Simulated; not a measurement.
# B2Au: from a guess to a relaxed structure, part 2 of 3

The task: take a trial cell of B2Au to zero force and stress.

DFT PBE, scalar-relativistic, plane waves, PAW. Earlier steps stand in the parts before.

**3. A loose first relaxation**

Contents of input.yaml:

```yaml
crystal:
  lattice:
    - [4.06889672, 0.0, 0.0]
    - [0.0, 4.06889672, 0.0]
    - [0.0, 0.0, 4.51586409]
  atoms:
    - { symbol: B, position: [0.32652395, 0.0, 0.5] }
    - { symbol: B, position: [0.67347605, 0.0, 0.5] }
    - { symbol: B, position: [0.0, 0.32652395, 0.5] }
    - { symbol: B, position: [0.0, 0.67347605, 0.5] }
    - { symbol: Au, position: [0.5, 0.0, 0.0] }
    - { symbol: Au, position: [0.0, 0.5, 0.0] }
basis:
  ecutwfc: 420
kpoints:
  mp_grid: { grid: [4, 4, 4] }
hamiltonian:
  xc: pbe
scf:
  occupations: { method: gaussian, width: 0.1 }
  lower_state_search: "off"
output:
  forces: true
  stress: true
  eigenvalues: true
relax:
  adjacent_minimum: "off"
  f_tol: 0.04
  max_steps: 70
  cell: { stress_tol: 0.4 }
```

On the command line:

```
$ dft run input.yaml --threads 1 --pin off --max-ram 2560MiB --backend cpu --events-out ev --progress --plain --runs-dir out
```

Standard output:

```text
Warning: RAYON_NUM_THREADS=1 ignored (pool sized by the plan → 1); use --threads N
Engine: dft, x86_64-unknown-linux-gnu
Pseudopotentials: kind: paw
Pseudopotential: B, paw, valence charge 3, recommended cutoff 420 eV (normal), B.paw
Pseudopotential: Au, paw, valence charge 19, recommended cutoff 420 eV (normal), Au.paw
Functional definition: PBE
  parameter kappa = 0.804
  parameter beta = 0.06672455060314922
  exchange = pbe_x(kappa = kappa, mu = beta*pi^2/3)
  correlation = pbe_c(beta = beta)
Crystal: 6 atoms, lattice volume = 74.764 Å³
Basis set: ecut = 420 eV, 1471 PW (Γ), exchange–correlation on 60×60×64 points (8 copies of the dense FFT grid, shifted against one another)
Bands: 31, of which v1, the nominal top of the filled ones, is band 25 counted from 1 (24 counted from 0)
Symmetry: 16 space group operations
Space group: P4/mmm (ITA 123), of the structure as read, at distance tolerance 4.2e-5 Å
k-points: 18 of 64
Non-local potential: B, projectors of the file, l = 0: 2, l = 1: 2, l = 2: 1
Non-local potential: Au, projectors of the file, l = 0: 3, l = 1: 2, l = 2: 2, l = 3: 1
PAW form: soft (Blöchl's): semilocal exchange-correlation on the pseudo side does not see the compensation charge
PAW one-centre angular grid: B, 110 points (default); XC on 64 Gauss nodes
PAW one-centre angular grid: Au, 590 points (default); XC on 64 Gauss nodes
Initial density: superposition of atomic densities (neutral atoms: chi_scale 0, normalization atom), corrected by the library's trained network
Initial wavefunctions: pseudopotential atomic-orbital guess
Functional: x = pbe(κ = 0.804, μ = 0.2195149727645171), c = pbe(β = 0.06672455060314922)
SCF iter   1: F=—  HF=-26916.758818 eV  |F-HF|=—  |Δ(HF+E_count)|=         —  Δρ=7.31e-3  dr2=2.44e-2  ethr=1.77e-3  ⟨swp⟩=5.9  Hψ=2296  notcnv=0  defer=1
preconditioner: auto → LDOS  [insulator: Δε(μ)=0.114 eV  Ē_g=8.530 eV  σ=0.100 eV  W_gap=0.54  n_scr=18 (ndim 8)  ℏωp=25.0 eV  f_vac=0.020  D(μ)=3.16/eV (n_scr^D=26)  ε∞_Penn≈9.6  β→1.0]
SCF iter   2: F=—  HF=-26916.759044 eV  |F-HF|=—  |Δ(HF+E_count)|=   2.27e-4  Δρ=1.93e-3  dr2=3.01e-3  ethr=4.88e-5  ⟨swp⟩=2.1  Hψ=1008  notcnv=0  defer=2
SCF iter   3: F=—  HF=-26916.758743 eV  |F-HF|=—  |Δ(HF+E_count)|=   3.01e-4  Δρ=7.87e-4  dr2=3.81e-4  ethr=6.02e-6  ⟨swp⟩=2.1  Hψ=827  notcnv=0  defer=2
SCF iter   4: F=—  HF=-26916.758743 eV  |F-HF|=—  |Δ(HF+E_count)|=   1.04e-7  Δρ=2.18e-4  dr2=2.21e-5  ethr=7.61e-7  ⟨swp⟩=2.0  Hψ=810  notcnv=0  defer=2
SCF iter   5: F=—  HF=-26916.758750 eV  |F-HF|=—  |Δ(HF+E_count)|=   7.24e-6  Δρ=6.43e-5  dr2=2.37e-6  ethr=4.43e-8  ⟨swp⟩=2.3  Hψ=790  notcnv=0  defer=2
SCF iter   6: F=-26916.758751 eV  HF=-26916.758751 eV  |F-HF|=4.18e-8  |Δ(HF+E_count)|=   4.22e-7  Δρ=1.17e-5  dr2=4.21e-8  ethr=2.00e-10  ⟨swp⟩=7.1  Hψ=2652  notcnv=0
SCF 1 converged in 6 iterations: F = -26916.758751 eV  dr2 = 4.21e-8
relax step   1: F+E_penalty+E_count = -26916.75875074 eV  Δ(F+E_penalty+E_count) = +0.000e0 eV  max|allowed force component| = 7.809e0 eV/Å  Δτ_max = 0.0000 Å  P = +9.158 GPa  Ω = 74.764 Å³  (6 SCF iters, dr2 threshold 1.00e-7 eV, accepted)
Crystal: 6 atoms, lattice volume = 74.872 Å³
Basis set: ecut = 420 eV, 1439 PW (Γ), exchange–correlation on 60×60×64 points (8 copies of the dense FFT grid, shifted against one another)
Initial density: handed on by an earlier stage of this run
Initial wavefunctions: those handed on with the density
iter 1 solved again at ethr=1.02e-3 eV; its pass at ethr=3.10e-3 eV (dr2=5.08e-1 eV) is discarded
SCF iter   1: F=—  HF=-26918.293894 eV  |F-HF|=—  |Δ(HF+E_count)|=         —  Δρ=2.41e-2  dr2=5.06e-1  ethr=1.02e-3  ⟨swp⟩=1.1  Hψ=2888  notcnv=0
preconditioner: auto → LDOS  [metal: Δε(μ)=0.014 eV  Ē_g=8.616 eV  σ=0.100 eV  W_gap=0.08  n_scr=18 (ndim 8)  ℏωp=25.0 eV  f_vac=0.021  D(μ)=3.81/eV (n_scr^D=28)  β→1.0]
SCF iter   2: F=—  HF=-26918.153929 eV  |F-HF|=—  |Δ(HF+E_count)|=   1.40e-1  Δρ=1.38e-2  dr2=1.43e-1  ethr=1.01e-3  ⟨swp⟩=2.9  Hψ=1011  notcnv=0
SCF iter   3: F=—  HF=-26918.117687 eV  |F-HF|=—  |Δ(HF+E_count)|=   3.62e-2  Δρ=2.29e-3  dr2=3.47e-3  ethr=2.86e-4  ⟨swp⟩=2.0  Hψ=1056  notcnv=0  defer=19
SCF iter   4: F=—  HF=-26918.118238 eV  |F-HF|=—  |Δ(HF+E_count)|=   5.51e-4  Δρ=8.61e-4  dr2=4.73e-4  ethr=6.95e-6  ⟨swp⟩=2.1  Hψ=787  notcnv=0  defer=19
SCF iter   5: F=—  HF=-26918.118121 eV  |F-HF|=—  |Δ(HF+E_count)|=   1.17e-4  Δρ=1.81e-4  dr2=1.08e-5  ethr=9.46e-7  ⟨swp⟩=2.2  Hψ=900  notcnv=0  defer=19
SCF iter   6: F=—  HF=-26918.118125 eV  |F-HF|=—  |Δ(HF+E_count)|=   3.76e-6  Δρ=6.82e-5  dr2=1.22e-6  ethr=2.16e-8  ⟨swp⟩=2.1  Hψ=800  notcnv=0  defer=19
SCF iter   7: F=-26918.118126 eV  HF=-26918.118126 eV  |F-HF|=6.15e-8  |Δ(HF+E_count)|=   9.84e-7  Δρ=1.67e-5  dr2=5.42e-8  ethr=1.20e-9  ⟨swp⟩=8.3  Hψ=2307  notcnv=0
SCF 2 converged in 7 iterations: F = -26918.118126 eV  dr2 = 5.42e-8
relax step   2: F+E_penalty+E_count = -26918.11812579 eV  Δ(F+E_penalty+E_count) = -1.359e0 eV  max|allowed force component| = 3.801e0 eV/Å  Δτ_max = 0.0495 Å  P = +2.670 GPa  Ω = 74.872 Å³  energy of the carried Pulay correction = -9.189e-5 eV  (7 SCF iters, dr2 threshold 6.00e-7 eV, accepted)
Crystal: 6 atoms, lattice volume = 72.635 Å³
Basis set: ecut = 420 eV, 1367 PW (Γ), exchange–correlation on 60×60×64 points (8 copies of the dense FFT grid, shifted against one another)
iter 1 solved again at ethr=1.41e-3 eV; its pass at ethr=3.10e-3 eV (dr2=7.06e-1 eV) is discarded
SCF iter   1: F=—  HF=-26918.934465 eV  |F-HF|=—  |Δ(HF+E_count)|=         —  Δρ=2.37e-2  dr2=7.06e-1  ethr=1.41e-3  ⟨swp⟩=1.2  Hψ=2873  notcnv=0
preconditioner: auto → LDOS  [metal: Δε(μ)=0.039 eV  Ē_g=8.997 eV  σ=0.100 eV  W_gap=0.21  n_scr=18 (ndim 8)  ℏωp=25.4 eV  f_vac=0.021  D(μ)=3.37/eV (n_scr^D=26)  β→1.0]
SCF iter   2: F=—  HF=-26918.788303 eV  |F-HF|=—  |Δ(HF+E_count)|=   1.46e-1  Δρ=9.88e-3  dr2=8.48e-2  ethr=1.41e-3  ⟨swp⟩=2.3  Hψ=954  notcnv=0
SCF iter   3: F=—  HF=-26918.771906 eV  |F-HF|=—  |Δ(HF+E_count)|=   1.64e-2  Δρ=2.59e-3  dr2=6.56e-3  ethr=1.70e-4  ⟨swp⟩=2.0  Hψ=1054  notcnv=0  defer=20
SCF iter   4: F=—  HF=-26918.770442 eV  |F-HF|=—  |Δ(HF+E_count)|=   1.46e-3  Δρ=8.19e-4  dr2=6.96e-4  ethr=1.31e-5  ⟨swp⟩=1.9  Hψ=755  notcnv=0  defer=20
SCF iter   5: F=—  HF=-26918.770330 eV  |F-HF|=—  |Δ(HF+E_count)|=   1.13e-4  Δρ=1.60e-4  dr2=2.18e-5  ethr=1.39e-6  ⟨swp⟩=2.1  Hψ=748  notcnv=0  defer=20
SCF iter   6: F=—  HF=-26918.770317 eV  |F-HF|=—  |Δ(HF+E_count)|=   1.31e-5  Δρ=4.21e-5  dr2=1.22e-6  ethr=4.36e-8  ⟨swp⟩=2.0  Hψ=778  notcnv=0  defer=20
SCF iter   7: F=-26918.770317 eV  HF=-26918.770317 eV  |F-HF|=5.75e-9  |Δ(HF+E_count)|=   1.83e-7  Δρ=8.99e-6  dr2=2.96e-8  ethr=1.20e-9  ⟨swp⟩=8.4  Hψ=2426  notcnv=0
SCF 3 converged in 7 iterations: F = -26918.770317 eV  dr2 = 2.96e-8
relax step   3: F+E_penalty+E_count = -26918.77031660 eV  Δ(F+E_penalty+E_count) = -6.522e-1 eV  max|allowed force component| = 1.343e0 eV/Å  Δτ_max = 0.0514 Å  P = +4.933 GPa  Ω = 72.635 Å³  energy of the carried Pulay correction = +1.838e-3 eV  (7 SCF iters, dr2 threshold 6.00e-7 eV, accepted)
Crystal: 6 atoms, lattice volume = 74.601 Å³
Basis set: ecut = 420 eV, 1419 PW (Γ), exchange–correlation on 60×60×64 points (8 copies of the dense FFT grid, shifted against one another)
iter 1 solved again at ethr=2.47e-4 eV; its pass at ethr=3.10e-3 eV (dr2=1.24e-1 eV) is discarded
SCF iter   1: F=—  HF=-26918.916281 eV  |F-HF|=—  |Δ(HF+E_count)|=         —  Δρ=1.00e-2  dr2=1.25e-1  ethr=2.47e-4  ⟨swp⟩=1.1  Hψ=2651  notcnv=0
preconditioner: auto → LDOS  [metal: Δε(μ)=0.079 eV  Ē_g=8.979 eV  σ=0.100 eV  W_gap=0.42  n_scr=18 (ndim 8)  ℏωp=25.1 eV  f_vac=0.026  D(μ)=3.92/eV (n_scr^D=32)  β→1.0]
SCF iter   2: F=—  HF=-26918.882654 eV  |F-HF|=—  |Δ(HF+E_count)|=   3.36e-2  Δρ=5.12e-3  dr2=1.62e-2  ethr=2.47e-4  ⟨swp⟩=2.0  Hψ=956  notcnv=0
SCF iter   3: F=—  HF=-26918.880721 eV  |F-HF|=—  |Δ(HF+E_count)|=   1.93e-3  Δρ=1.30e-3  dr2=2.20e-3  ethr=3.23e-5  ⟨swp⟩=2.1  Hψ=911  notcnv=0
SCF iter   4: F=—  HF=-26918.880354 eV  |F-HF|=—  |Δ(HF+E_count)|=   3.67e-4  Δρ=3.76e-4  dr2=1.96e-4  ethr=4.39e-6  ⟨swp⟩=2.1  Hψ=735  notcnv=0
SCF iter   5: F=—  HF=-26918.880335 eV  |F-HF|=—  |Δ(HF+E_count)|=   1.86e-5  Δρ=7.09e-5  dr2=5.93e-6  ethr=3.91e-7  ⟨swp⟩=2.1  Hψ=747  notcnv=0
SCF iter   6: F=-26918.880334 eV  HF=-26918.880334 eV  |F-HF|=4.71e-8  |Δ(HF+E_count)|=   7.80e-7  Δρ=1.83e-5  dr2=1.29e-7  ethr=1.20e-9  ⟨swp⟩=7.7  Hψ=2551  notcnv=0
SCF 4 converged in 6 iterations: F = -26918.880334 eV  dr2 = 1.29e-7
relax step   4: F+E_penalty+E_count = -26918.88033418 eV  Δ(F+E_penalty+E_count) = -1.100e-1 eV  max|allowed force component| = 4.477e-1 eV/Å  Δτ_max = 0.0219 Å  P = +0.507 GPa  Ω = 74.601 Å³  energy of the carried Pulay correction = +1.391e-4 eV  (6 SCF iters, dr2 threshold 6.00e-7 eV, accepted)
Crystal: 6 atoms, lattice volume = 74.837 Å³
iter 1 solved again at ethr=4.23e-5 eV; its pass at ethr=3.10e-3 eV (dr2=2.11e-2 eV) is discarded
SCF iter   1: F=—  HF=-26918.905862 eV  |F-HF|=—  |Δ(HF+E_count)|=         —  Δρ=5.28e-3  dr2=2.21e-2  ethr=4.23e-5  ⟨swp⟩=2.2  Hψ=2395  notcnv=0
preconditioner: auto → LDOS  [metal: Δε(μ)=0.033 eV  Ē_g=8.970 eV  σ=0.100 eV  W_gap=0.19  n_scr=18 (ndim 8)  ℏωp=25.0 eV  f_vac=0.026  D(μ)=3.17/eV (n_scr^D=26)  β→1.0]
SCF iter   2: F=—  HF=-26918.898723 eV  |F-HF|=—  |Δ(HF+E_count)|=   7.14e-3  Δρ=2.89e-3  dr2=5.58e-3  ethr=4.23e-5  ⟨swp⟩=2.0  Hψ=875  notcnv=0
SCF iter   3: F=—  HF=-26918.897639 eV  |F-HF|=—  |Δ(HF+E_count)|=   1.08e-3  Δρ=6.55e-4  dr2=1.56e-4  ethr=1.12e-5  ⟨swp⟩=2.0  Hψ=851  notcnv=0
SCF iter   4: F=—  HF=-26918.897704 eV  |F-HF|=—  |Δ(HF+E_count)|=   6.52e-5  Δρ=1.93e-4  dr2=1.09e-5  ethr=3.11e-7  ⟨swp⟩=1.9  Hψ=728  notcnv=0
SCF iter   5: F=-26918.897710 eV  HF=-26918.897710 eV  |F-HF|=6.77e-8  |Δ(HF+E_count)|=   5.97e-6  Δρ=3.74e-5  dr2=4.61e-7  ethr=1.20e-9  ⟨swp⟩=4.7  Hψ=2732  notcnv=0
SCF 5 converged in 5 iterations: F = -26918.897710 eV  dr2 = 4.61e-7
relax step   5: F+E_penalty+E_count = -26918.89771022 eV  Δ(F+E_penalty+E_count) = -1.738e-2 eV  max|allowed force component| = 1.751e-2 eV/Å  Δτ_max = 0.0157 Å  P = +0.058 GPa  Ω = 74.837 Å³  energy of the carried Pulay correction = -6.151e-5 eV  (5 SCF iters, dr2 threshold 6.00e-7 eV, accepted)
Crystal: 6 atoms, lattice volume = 74.892 Å³
iter 1 solved again at ethr=7.78e-7 eV; its pass at ethr=3.10e-3 eV (dr2=3.89e-4 eV) is discarded
SCF iter   1: F=—  HF=-26918.898626 eV  |F-HF|=—  |Δ(HF+E_count)|=         —  Δρ=7.32e-4  dr2=3.40e-4  ethr=7.78e-7  ⟨swp⟩=2.7  Hψ=2526  notcnv=0
preconditioner: auto → LDOS  [metal: Δε(μ)=0.031 eV  Ē_g=8.979 eV  σ=0.100 eV  W_gap=0.17  n_scr=18 (ndim 8)  ℏωp=25.0 eV  f_vac=0.026  D(μ)=3.10/eV (n_scr^D=26)  β→1.0]
SCF iter   2: F=—  HF=-26918.898543 eV  |F-HF|=—  |Δ(HF+E_count)|=   8.29e-5  Δρ=3.07e-4  dr2=7.04e-5  ethr=6.80e-7  ⟨swp⟩=2.0  Hψ=863  notcnv=0
SCF iter   3: F=—  HF=-26918.898527 eV  |F-HF|=—  |Δ(HF+E_count)|=   1.62e-5  Δρ=5.87e-5  dr2=2.22e-6  ethr=1.41e-7  ⟨swp⟩=2.1  Hψ=843  notcnv=0
SCF iter   4: F=-26918.898526 eV  HF=-26918.898526 eV  |F-HF|=3.91e-7  |Δ(HF+E_count)|=   1.08e-7  Δρ=2.77e-5  dr2=5.61e-7  ethr=1.20e-9  ⟨swp⟩=5.4  Hψ=2281  notcnv=0
SCF 6 converged in 4 iterations: F = -26918.898526 eV  dr2 = 5.61e-7
relax step   6: F+E_penalty+E_count = -26918.89852600 eV  Δ(F+E_penalty+E_count) = -8.158e-4 eV  max|allowed force component| = 5.453e-3 eV/Å  Δτ_max = 0.0017 Å  P = +0.036 GPa  Ω = 74.892 Å³  energy of the carried Pulay correction = -1.082e-4 eV  (4 SCF iters, dr2 threshold 6.00e-7 eV, accepted)
Basis set: ecut = 420 eV, 1419 PW (Γ), exchange–correlation on 60×60×60 points (8 copies of the dense FFT grid, shifted against one another)
Initial wavefunctions: pseudopotential atomic-orbital guess (no wavefunctions were taken with the density)
iter 1 solved again at ethr=6.55e-8 eV; its pass at ethr=3.10e-3 eV (dr2=3.27e-5 eV) is discarded
SCF iter   1: F=—  HF=-26918.901375 eV  |F-HF|=—  |Δ(HF+E_count)|=         —  Δρ=3.38e-4  dr2=5.40e-6  ethr=6.55e-8  ⟨swp⟩=3.6  Hψ=3687  notcnv=0
preconditioner: auto → LDOS  [metal: Δε(μ)=0.028 eV  Ē_g=8.979 eV  σ=0.100 eV  W_gap=0.16  n_scr=18 (ndim 8)  ℏωp=25.0 eV  f_vac=0.026  D(μ)=3.15/eV (n_scr^D=26)  β→1.0]
SCF iter   2: F=—  HF=-26918.901939 eV  |F-HF|=—  |Δ(HF+E_count)|=   5.64e-4  Δρ=3.03e-5  dr2=4.37e-7  ethr=1.08e-8  ⟨swp⟩=2.0  Hψ=863  notcnv=0
SCF iter   3: F=—  HF=-26918.901926 eV  |F-HF|=—  |Δ(HF+E_count)|=   1.24e-5  Δρ=1.65e-5  dr2=1.77e-7  ethr=8.73e-10  ⟨swp⟩=2.1  Hψ=971  notcnv=0
SCF iter   4: F=—  HF=-26918.901926 eV  |F-HF|=—  |Δ(HF+E_count)|=   2.46e-8  Δρ=4.91e-6  dr2=1.14e-8  ethr=3.53e-10  ⟨swp⟩=2.4  Hψ=882  notcnv=0
SCF iter   5: F=-26918.901926 eV  HF=-26918.901926 eV  |F-HF|=5.09e-11  |Δ(HF+E_count)|=   1.48e-9  Δρ=1.51e-6  dr2=1.26e-9  ethr=7.68e-12  ⟨swp⟩=4.8  Hψ=1991  notcnv=0
SCF 7 converged in 5 iterations: F = -26918.901926 eV  dr2 = 1.26e-9
relax step   7: F+E_penalty+E_count = -26918.90192632 eV  Δ(F+E_penalty+E_count) = -3.400e-3 eV  max|allowed force component| = 5.281e-3 eV/Å  Δτ_max = 0.0000 Å  P = +0.108 GPa  Ω = 74.892 Å³  stress off target by 2.04e-1 GPa  SCF on the basis re-selected at this cell (its energy is not comparable with the rows above)  (5 SCF iters)
basis re-selected at this cell: Δ(F+E_penalty+E_count) = -3.400e-3 eV, ΔP = +0.072 GPa vs the last step (what re-selecting the basis moved, of the pressure what is left beyond the Pulay correction that the steps carried, after the strain that the cell walked since its last selection, with what the two solves' SCF thresholds leave and, on support functions, any second-order correction that the steps lacked; it is no measure of the basis error at this ecutwfc). The dense FFT grid was sized anew with the basis: this SCF ran on 30×30×30 points, the steps before it on 30×30×32, so part of this shift can come from that change (see relax.cell in the input reference). This SCF's stress stands 2.04e-1 GPa from its target on what of the cell is left free (relax.cell.stress_tol is 4.00e-1 GPa) and its largest allowed force component is 5.28e-3 eV/Å (relax.f_tol is 4.00e-2 eV/Å): within both
SCF converged after 5 iterations
Free energy (F): -26918.901926 eV
Harris-Foulkes:  -26918.901926 eV  (|F-HF|=5.09e-11)
Internal energy: -26918.886181 eV  (E = F + TS)
E sigma→0 (E₀):  -26918.894054 eV
Entropy (-TS):   -0.015745 eV (-2.624 meV/atom)
Fermi energy:    11.810474 eV
--- Per-component energies (eV) ---
  E_band       = -667.180644
  E_kinetic    = 1392.746564
  E_local      = -5193.101288  (includes V_loc(G=0)·N_el)
  E_nonlocal   = 194.747417
  E_hartree    = 2184.236070
  E_xc         = -581.265251
  E_vxc        = -698.641146  (∫ρ·V_xc dr)
  E_paw        = -19726.018092  (= ΣΔE_a)
  E_vpaw       = -731.404323  (= ΣTr[D̂ρ^β])
  E_aug_tail   = 0.002804  (compensation charges beyond the density's cutoff)
  E_ewald      = -5190.234406
  E_smearing   = -0.015745  (= −TS)
  E_closure    = -0.000000  (closes the sum)
  Σ components = -26918.901926   (vs F -26918.901926, Δ=0.00e0)
--- Forces (eV/Å), atoms counted from 1 ---
  atom   1  B      0.00528143     0.00000000     0.00000000
  atom   2  B     -0.00528143    -0.00000000     0.00000000
  atom   3  B     -0.00000000     0.00528143     0.00000000
  atom   4  B      0.00000000    -0.00528143     0.00000000
  atom   5  Au    -0.00000000     0.00000000     0.00000000
  atom   6  Au     0.00000000    -0.00000000     0.00000000
  max |Σ_I F_I| component: 1.11e-16 eV/Å
--- Stress (GPa, compression-positive) ---
        0.203517       0.000000       0.000000
        0.000000       0.203517       0.000000
        0.000000       0.000000      -0.081804
  P = ⅓ Tr σ = 0.1084 GPa (1.084 kbar)
--- Band table (eV; the first three rows and the last of 18) ---
  k-point 0: bands = ["-93.6919", "-93.6875", "-45.3817", "-45.3695", "-45.0701", "-45.0701", "-44.9225", "-44.9225", "-0.2759", "3.6097", "5.0804", "6.4838", "6.5871", "6.6312", "6.6312", "7.4381", "7.4381", "7.8510", "8.2068", "8.2506", "8.2506", "9.2346", "10.0082", "11.4764", "12.7352", "13.8656", "14.0732", "17.9192", "17.9192", "18.4559", "18.4559"]
  k-point 1: bands = ["-93.6919", "-93.6875", "-45.3821", "-45.3699", "-45.0701", "-45.0701", "-44.9225", "-44.9225", "0.1913", "4.3185", "5.4959", "5.5768", "5.7605", "5.7605", "6.5616", "6.6896", "8.0998", "8.0998", "8.2744", "9.0939", "9.0939", "9.2042", "9.4202", "10.0117", "12.4761", "14.0355", "15.5033", "15.5033", "15.8163", "18.6640", "18.6640"]
  k-point 2: bands = ["-93.6919", "-93.6875", "-45.3824", "-45.3703", "-45.0701", "-45.0701", "-44.9225", "-44.9225", "0.8975", "4.0281", "5.3566", "5.3566", "6.1837", "6.3354", "6.5666", "6.6439", "6.9295", "7.0149", "8.0659", "8.0659", "9.2335", "10.0152", "10.7590", "10.7590", "12.2226", "13.3035", "13.3035", "14.0277", "18.2956", "19.7730", "20.0989"]
  k-point 17: bands = ["-93.6897", "-93.6897", "-45.3763", "-45.3763", "-45.1020", "-45.0232", "-44.9701", "-44.8917", "1.8379", "3.9939", "3.9939", "5.6590", "5.8163", "5.8163", "6.7713", "6.7713", "7.9027", "8.2528", "8.3975", "8.3975", "8.4432", "8.8947", "10.9338", "11.4156", "11.4156", "12.2658", "12.2658", "12.8996", "19.8037", "20.0254", "20.4788"]
--- Relaxed structure (6 steps of the walk, 6 accepted, 1 SCFs on fresh bases) ---
  F+E_penalty+E_count = -26918.90192632 eV   max|allowed force component| = 5.281e-3 eV/Å   (the final SCF, on the basis selected at the relaxed cell)
  cell:  # Å, volume = 74.8915 Å³
    - [4.227974872399717, -3.720338150965448e-34, 0.0]
    - [-3.720338150965448e-34, 4.227974872399717, 0.0]
    - [0.0, 0.0, 4.189554608271008]
  atoms:
    - { symbol: B, position: [0.2920829221422724, 3.0198910090552485e-19, 0.5] }
    - { symbol: B, position: [0.7079170778577277, 3.0198910090552475e-19, 0.5] }
    - { symbol: B, position: [-1.1191360798263552e-18, 0.2920829221422724, 0.5] }
    - { symbol: B, position: [-1.1191360798263552e-18, 0.7079170778577277, 0.5] }
    - { symbol: Au, position: [0.5, 3.0198910090552456e-19, 0.0] }
    - { symbol: Au, position: [-1.1191360798263557e-18, 0.5, 0.0] }
```

Wall time 16 s (1 thread of Intel Xeon at 2.80GHz (Skylake/Cascade Lake), shared host); peak memory 0.42 GiB.

The steps of the relaxation:

| step | energy from step 1 (eV/cell) | largest force component (eV/Å) | pressure (GPa) | volume (Å³) |
| --- | --- | --- | --- | --- |
| 1 | 0.0000 | 7.8087 | 9.16 | 74.76 |
| 2 | -1.3594 | 3.8008 | 2.67 | 74.87 |
| 3 | -2.0116 | 1.3434 | 4.93 | 72.64 |
| 4 | -2.1216 | 0.4477 | 0.51 | 74.60 |
| 5 | -2.1390 | 0.0175 | 0.06 | 74.84 |
| 6 | -2.1398 | 0.0055 | 0.04 | 74.89 |
| 7 | -2.1432 | 0.0053 | 0.11 | 74.89 |

Step 1 is the start. Step 7 repeats the geometry before it on a plane-wave basis chosen anew for that cell, so its energy need not be comparable with the rows above.

|  | before | after | change |
| --- | --- | --- | --- |
| a (Å) | 4.069 | 4.228 | +3.9 % |
| b (Å) | 4.069 | 4.228 | +3.9 % |
| c (Å) | 4.516 | 4.190 | -7.2 % |
| volume (Å³/atom) | 12.46 | 12.48 | +0.2 % |
| shortest distance (Å) | 1.412 | 1.746 | +23.7 % |
| space group (0.01 Å) | P4/mmm | P4/mmm | same |

Forces and stress were held to the start's 16 operations: a distortion of lower symmetry was not tested.

(Part 2 of 3 ends here.)
